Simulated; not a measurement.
# AlRh2: relaxing cell and atoms at 20 GPa

Aim: in AlRh2, a structure type of another compound, with these elements put in, relax cell and atoms at 20 GPa, then read levels, charges and fields where it ends.

Computed, not measured: unnamed code, DFT, PBE, no spin polarisation, plane waves, PAW.

### 1 Geometry

The structure is cubic, space group Fd-3m (No. 227). The conventional cell has a = 6.817 Å, b = 6.817 Å, c = 6.817 Å, α = 90.00°, β = 90.00°, γ = 90.00°. Around Rh (site symmetry -3m) lie 6 Rh at 2.41 Å. Al (site symmetry -43m) is surrounded by 12 Rh at 2.83 Å and 4 Al at 2.95 Å.

Structure file:

```cif
data_structure
_symmetry_space_group_name_H-M 'P 1'
_symmetry_Int_Tables_number 1
_cell_length_a 4.8206
_cell_length_b 4.8206
_cell_length_c 4.8206
_cell_angle_alpha 60.000
_cell_angle_beta 60.000
_cell_angle_gamma 60.000
_cell_volume 79.21
loop_
_atom_site_label
_atom_site_type_symbol
_atom_site_fract_x
_atom_site_fract_y
_atom_site_fract_z
_atom_site_occupancy
Rh1 Rh 0.62500 0.62500 0.62500 1
Rh2 Rh 0.12500 0.62500 0.62500 1
Rh3 Rh 0.62500 0.62500 0.12500 1
Rh4 Rh 0.62500 0.12500 0.62500 1
Al1 Al 0.00000 0.00000 0.00000 1
Al2 Al 0.25000 0.25000 0.25000 1
```

It starts from an earlier solution of the starting cell (checkpoint.read).

### 2 The walk to rest

Contents of input.yaml:

```yaml
crystal:
  lattice:
    - [0.0, 3.408696, 3.408696]
    - [3.408696, 0.0, 3.408696]
    - [3.408696, 3.408696, 0.0]
  atoms:
    - { symbol: Rh, position: [0.625, 0.625, 0.625] }
    - { symbol: Rh, position: [0.125, 0.625, 0.625] }
    - { symbol: Rh, position: [0.625, 0.625, 0.125] }
    - { symbol: Rh, position: [0.625, 0.125, 0.625] }
    - { symbol: Al, position: [0.0, 0.0, 0.0] }
    - { symbol: Al, position: [0.25, 0.25, 0.25] }
  symmetry: { tolerance: 0.0003 }
kpoints:
  mp_grid: { grid: [9, 9, 9], shift: [0, 0, 0] }
magnetization:
  spin_polarized: false
scf:
  occupations: { method: fermi_dirac }
  lower_state_search: "off"
hamiltonian:
  pseudopotentials: { kind: paw }
  xc: pbe
basis:
  ecutwfc: 420
  fft_grid_basis: typed
relax:
  max_steps: 60
  cell: { p_target: 20.0 }
output:
  forces: true
  stress: true
  eigenvalues: true
  bader: true
  populations: true
  elf: true
  write_potential: true
  volumetric_format: npy
  dos:
    e_range: [-12, 8]
    de: 0.05
    projected: { site_lists: { Al: [Al], Rh: [Rh] } }
checkpoint:
  read: saved_state
```

Started as:

```bash
$ dft run input.yaml --threads 2 --pin off --max-ram 2560MiB --backend cpu --events-out ev --progress --plain --runs-dir out
```

Output:

```text
Warning: checkpoint.read: basis.xc_grid differs: saved 1, current 2 (points along each axis for each point of the dense box; where the key is left out runs that use forces, runs that use the stress, dielectric runs by a finite field, finite-displacement phonons, runs of phonons.displacement_patterns under a GGA or a meta-GGA, phonons by method: dfpt, dielectric runs by the response, runs on support functions, runs on PAW files under a meta-GGA or a hybrid on one, runs at kind: all_electron or under a hybrid on a GGA, runs under a text's formulas of a gradient, and runs on PAW files that evaluate rPW86 or Becke's exchange or LYP's correlation can take a finer level, which can go by the root key accuracy; a number is taken as typed: the saved number, typed, holds this deck to the state's level, where the deck is accepted there); the SCF iterates at this deck's level from the saved density; a trajectory continued from that state goes on on another energy surface; basis.xc_grid: 1, typed and accepted, keeps it on the saved one
Warning: RAYON_NUM_THREADS=2 ignored (pool sized by the plan → 2); use --threads N
Engine: dft, aarch64-unknown-linux-gnu
Pseudopotentials: kind: paw
Pseudopotential: Rh, paw, valence charge 17, recommended cutoff 420 eV (normal), Rh.paw
Pseudopotential: Al, paw, valence charge 3, recommended cutoff 420 eV (normal), Al.paw
Functional definition: PBE
  parameter kappa = 0.804
  parameter beta = 0.06672455060314922
  exchange = pbe_x(kappa = kappa, mu = beta*pi^2/3)
  correlation = pbe_c(beta = beta)
Crystal: 6 atoms, lattice volume = 79.213 Å³
Basis set: ecut = 420 eV, 1471 PW (Γ), exchange–correlation on 72×72×72 points (8 copies of the dense FFT grid, shifted against one another)
Bands: 45, of which v1, the nominal top of the filled ones, is band 37 counted from 1 (36 counted from 0)
Symmetry: 48 space group operations
Space group: Fd-3m (ITA 227), of the structure as read, at distance tolerance 1.3e-3 Å
k-points: 35 of 729
Non-local potential: Rh, projectors of the file, l = 0: 3, l = 1: 2, l = 2: 2, l = 3: 1
Non-local potential: Al, projectors of the file, l = 0: 2, l = 1: 2, l = 2: 1
PAW form: soft (Blöchl's): semilocal exchange-correlation on the pseudo side does not see the compensation charge
PAW one-centre angular grid: Rh, 590 points (default); XC on 64 Gauss nodes
PAW one-centre angular grid: Al, 110 points (default); XC on 64 Gauss nodes
Initial density: read from a saved state, or passed on in memory by an earlier SCF of this step, an earlier step, the calling program or the single point that the run made first
Initial wavefunctions: pseudopotential atomic-orbital guess
Functional: x = pbe(κ = 0.804, μ = 0.2195149727645171), c = pbe(β = 0.06672455060314922)
iter 1 solved again at ethr=1.53e-5 eV; its pass at ethr=3.10e-3 eV (dr2=1.14e-2 eV) is discarded
SCF iter   1: F=—  HF=-26685.495331 eV  |F-HF|=—  |Δ(HF+E_count)|=         —  Δρ=3.69e-3  dr2=9.50e-3  ethr=1.53e-5  ⟨swp⟩=2.0  Hψ=7881  notcnv=0
preconditioner: auto → Kerker (q_TF=auto, 2.698 Å⁻¹)  [metal: Δε(μ)=0.027 eV  Ē_g=6.804 eV  σ=0.100 eV  W_gap=0.07  n_scr=26 (ndim 8)  ℏωp=27.0 eV  f_vac=0.000  D(μ)=4.13/eV (n_scr^D=50)]
SCF iter   2: F=—  HF=-26685.495034 eV  |F-HF|=—  |Δ(HF+E_count)|=   2.97e-4  Δρ=1.95e-3  dr2=2.96e-3  ethr=1.28e-5  ⟨swp⟩=1.0  Hψ=1575  notcnv=0
SCF iter   3: F=—  HF=-26685.494772 eV  |F-HF|=—  |Δ(HF+E_count)|=   2.62e-4  Δρ=2.99e-4  dr2=1.49e-4  ethr=4.00e-6  ⟨swp⟩=1.7  Hψ=2045  notcnv=0
SCF iter   4: F=—  HF=-26685.494725 eV  |F-HF|=—  |Δ(HF+E_count)|=   4.65e-5  Δρ=8.48e-5  dr2=6.69e-6  ethr=2.01e-7  ⟨swp⟩=2.4  Hψ=2258  notcnv=0
SCF iter   5: F=—  HF=-26685.494701 eV  |F-HF|=—  |Δ(HF+E_count)|=   2.46e-5  Δρ=1.94e-5  dr2=2.92e-7  ethr=9.04e-9  ⟨swp⟩=2.3  Hψ=2115  notcnv=0
SCF iter   6: F=-26685.494701 eV  HF=-26685.494701 eV  |F-HF|=1.51e-8  |Δ(HF+E_count)|=   1.25e-7  Δρ=5.70e-6  dr2=2.31e-8  ethr=1.35e-10  ⟨swp⟩=8.1  Hψ=9730  notcnv=0
SCF 1 converged in 6 iterations: F = -26685.494701 eV  dr2 = 2.31e-8
relax step   1: F+E_penalty+E_count = -26685.49470072 eV  Δ(F+E_penalty+E_count) = +0.000e0 eV  max|allowed force component| = 9.637e-19 eV/Å  Δτ_max = 0.0000 Å  P = +42.277 GPa  Ω = 79.213 Å³  (6 SCF iters, dr2 threshold 1.00e-7 eV, accepted)
Crystal: 6 atoms, lattice volume = 88.356 Å³
Basis set: ecut = 420 eV, 1759 PW (Γ), exchange–correlation on 72×72×72 points (8 copies of the dense FFT grid, shifted against one another)
Initial density: handed on by an earlier stage of this run
Initial wavefunctions: those handed on with the density
iter 1 solved again at ethr=1.23e-4 eV; its pass at ethr=3.10e-3 eV (dr2=9.09e-2 eV) is discarded
SCF iter   1: F=—  HF=-26686.918102 eV  |F-HF|=—  |Δ(HF+E_count)|=         —  Δρ=8.23e-3  dr2=9.37e-2  ethr=1.23e-4  ⟨swp⟩=1.0  Hψ=6903  notcnv=0
preconditioner: auto → Kerker (q_TF=auto, 2.649 Å⁻¹)  [metal: Δε(μ)=0.033 eV  Ē_g=6.043 eV  σ=0.100 eV  W_gap=0.08  n_scr=26 (ndim 8)  ℏωp=25.6 eV  f_vac=0.000  D(μ)=4.98/eV (n_scr^D=58)]
SCF iter   2: F=—  HF=-26686.905431 eV  |F-HF|=—  |Δ(HF+E_count)|=   1.27e-2  Δρ=4.37e-3  dr2=2.46e-2  ethr=1.23e-4  ⟨swp⟩=1.0  Hψ=1575  notcnv=0
SCF iter   3: F=—  HF=-26686.902006 eV  |F-HF|=—  |Δ(HF+E_count)|=   3.42e-3  Δρ=7.52e-4  dr2=5.46e-4  ethr=3.32e-5  ⟨swp⟩=2.2  Hψ=2036  notcnv=0
SCF iter   4: F=—  HF=-26686.901910 eV  |F-HF|=—  |Δ(HF+E_count)|=   9.69e-5  Δρ=1.55e-4  dr2=2.85e-5  ethr=7.38e-7  ⟨swp⟩=2.2  Hψ=2639  notcnv=0
iter 5 did not close the SCF: its close was put off for the readings that it lacked (scf_convergence_deferred on its scf_iter line)
SCF iter   5: F=-26686.901907 eV  HF=-26686.901907 eV  |F-HF|=1.04e-7  |Δ(HF+E_count)|=   2.92e-6  Δρ=2.91e-5  dr2=5.86e-7  ethr=3.85e-8  ⟨swp⟩=2.4  Hψ=2317  notcnv=0
SCF iter   6: F=-26686.901907 eV  HF=-26686.901907 eV  |F-HF|=2.47e-8  |Δ(HF+E_count)|=   4.09e-8  Δρ=8.65e-6  dr2=5.96e-8  ethr=7.92e-10  ⟨swp⟩=6.1  Hψ=10170  notcnv=0
SCF 2 converged in 6 iterations: F = -26686.901907 eV  dr2 = 5.96e-8
relax step   2: F+E_penalty+E_count = -26686.90190655 eV  Δ(F+E_penalty+E_count) = -1.407e0 eV  max|allowed force component| = 9.252e-18 eV/Å  Δτ_max = 0.0000 Å  P = +10.357 GPa  Ω = 88.356 Å³  energy of the carried Pulay correction = -8.093e-3 eV  (6 SCF iters, dr2 threshold 6.00e-7 eV, accepted)
Crystal: 6 atoms, lattice volume = 85.379 Å³
Basis set: ecut = 420 eV, 1687 PW (Γ), exchange–correlation on 72×72×72 points (8 copies of the dense FFT grid, shifted against one another)
iter 1 solved again at ethr=1.50e-5 eV; its pass at ethr=3.10e-3 eV (dr2=1.11e-2 eV) is discarded
SCF iter   1: F=—  HF=-26686.637430 eV  |F-HF|=—  |Δ(HF+E_count)|=         —  Δρ=2.71e-3  dr2=9.17e-3  ethr=1.50e-5  ⟨swp⟩=1.0  Hψ=6783  notcnv=0
preconditioner: auto → Kerker (q_TF=auto, 2.664 Å⁻¹)  [metal: Δε(μ)=0.046 eV  Ē_g=6.236 eV  σ=0.100 eV  W_gap=0.11  n_scr=26 (ndim 8)  ℏωp=26.0 eV  f_vac=0.000  D(μ)=4.88/eV (n_scr^D=58)]
SCF iter   2: F=—  HF=-26686.636125 eV  |F-HF|=—  |Δ(HF+E_count)|=   1.30e-3  Δρ=1.40e-3  dr2=2.24e-3  ethr=1.24e-5  ⟨swp⟩=1.0  Hψ=1575  notcnv=0
SCF iter   3: F=—  HF=-26686.635817 eV  |F-HF|=—  |Δ(HF+E_count)|=   3.08e-4  Δρ=2.62e-4  dr2=4.60e-5  ethr=3.03e-6  ⟨swp⟩=2.5  Hψ=2151  notcnv=0
SCF iter   4: F=—  HF=-26686.635791 eV  |F-HF|=—  |Δ(HF+E_count)|=   2.64e-5  Δρ=5.53e-5  dr2=3.17e-6  ethr=6.22e-8  ⟨swp⟩=2.7  Hψ=2886  notcnv=0
iter 5 did not close the SCF: its close was put off for the readings that it lacked (scf_convergence_deferred on its scf_iter line)
SCF iter   5: F=-26686.635790 eV  HF=-26686.635790 eV  |F-HF|=3.96e-8  |Δ(HF+E_count)|=   3.44e-7  Δρ=1.19e-5  dr2=1.01e-7  ethr=4.28e-9  ⟨swp⟩=2.6  Hψ=2518  notcnv=0
SCF iter   6: F=-26686.635790 eV  HF=-26686.635790 eV  |F-HF|=1.90e-9  |Δ(HF+E_count)|=   1.91e-8  Δρ=2.81e-6  dr2=5.37e-9  ethr=1.37e-10  ⟨swp⟩=5.1  Hψ=9238  notcnv=0
SCF 3 converged in 6 iterations: F = -26686.635790 eV  dr2 = 5.37e-9
relax step   3: F+E_penalty+E_count = -26686.63579044 eV  Δ(F+E_penalty+E_count) = +2.661e-1 eV  max|allowed force component| = 1.484e-17 eV/Å  Δτ_max = 0.0000 Å  P = +18.823 GPa  Ω = 85.379 Å³  energy of the carried Pulay correction = -5.557e-3 eV  (6 SCF iters, dr2 threshold 6.00e-7 eV, accepted)
Crystal: 6 atoms, lattice volume = 85.011 Å³
iter 1 solved again at ethr=1.86e-7 eV; its pass at ethr=3.10e-3 eV (dr2=1.37e-4 eV) is discarded
SCF iter   1: F=—  HF=-26686.591590 eV  |F-HF|=—  |Δ(HF+E_count)|=         —  Δρ=3.32e-4  dr2=1.39e-4  ethr=1.86e-7  ⟨swp⟩=2.0  Hψ=6512  notcnv=0
preconditioner: auto → Kerker (q_TF=auto, 2.666 Å⁻¹)  [metal: Δε(μ)=0.055 eV  Ē_g=6.274 eV  σ=0.100 eV  W_gap=0.14  n_scr=26 (ndim 8)  ℏωp=26.1 eV  f_vac=0.000  D(μ)=4.80/eV (n_scr^D=58)]
SCF iter   2: F=—  HF=-26686.591546 eV  |F-HF|=—  |Δ(HF+E_count)|=   4.41e-5  Δρ=1.72e-4  dr2=3.47e-5  ethr=1.86e-7  ⟨swp⟩=1.0  Hψ=1575  notcnv=0
```

[end of part 1 of 2]

Time and hardware: the run behind this (6 atoms in its input) took 71 s of wall time on 2 threads of Arm Neoverse N1, with a peak memory of 0.43 GiB. The host was shared, so the time is rough. The program was a development build.
